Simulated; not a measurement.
C₂H₇NOSi, SMILES O[SiH]1CNC1: vertical energies of changing the electron count, run with the Python package of the program (0.2.0).

`c2h7nosi.py`
```python
# -*- coding: utf-8 -*-
import dft as az


def single_point(molecule, charge=0, unpaired=0):
    calc = molecule.calculation().basis(gaussian='cc-pVDZ').functional('HF')
    if charge:
        calc = calc.charge(charge)
    if unpaired:
        calc = calc.spin('collinear', total=unpaired)
    return calc.run().report['free_energy_ev']

GEOMETRY = '''
O    -1.51680    0.90120    1.13980
Si   -0.24040    0.89060    0.13790
C    -0.23440   -0.49590   -1.15490
N     0.53260   -1.35830   -0.15080
C     1.14380   -0.30990    0.59810
H    -2.24940    1.60840    0.89160
H     0.17830    2.24310   -0.34470
H     0.45790   -0.25580   -2.02070
H    -1.17390   -0.83690   -1.43730
H    -0.19570   -1.91500    0.44200
H     1.23470   -0.50640    1.70580
H     2.14020   -0.02030    0.22720
'''

molecule = az.Crystal.molecule()
for line in GEOMETRY.strip().splitlines():
    symbol, *xyz = line.split()
    molecule = molecule.atom(symbol, [float(v) for v in xyz])

parent = single_point(molecule, 0, 0)
cation = single_point(molecule, 1, 1)
print(f'E(N)   = {parent:.5f} eV')
print(f'E(N-1) = {cation:.5f} eV  (1 unpaired)')
print(f'vertical ionisation energy {cation - parent:.3f} eV')
```

What does it cost to change the electron count at this fixed geometry?

At this unrelaxed geometry removing an electron costs 6.93 eV.

The output:

```console
$ python c2h7nosi.py
E(N)   = -13551.97967 eV
E(N-1) = -13545.04956 eV  (1 unpaired)
vertical ionisation energy 6.930 eV
```

Notes:
- Total energies depend on the basis set; only differences at equal settings carry meaning.
- The geometry is a force-field or estimated start, not a minimum of this method, and the basis set is short of its limit. All parts are taken at fixed geometry, without zero-point energy. At an unrelaxed start these energies can be a whole eV from those at the minimum, and a small affinity can change sign.
- Hartree-Fock leaves correlation out, so bond, atomisation and ionisation energies come out well too low.
- Finished in 4.6 s on 1 thread of Arm Neoverse V2, with other jobs on the host, peak memory 0.3 GiB.

(A comment or docstring line of the script was reworded after the run, the code is as it ran; lines on the test bed's own set-up are left out of the output.)
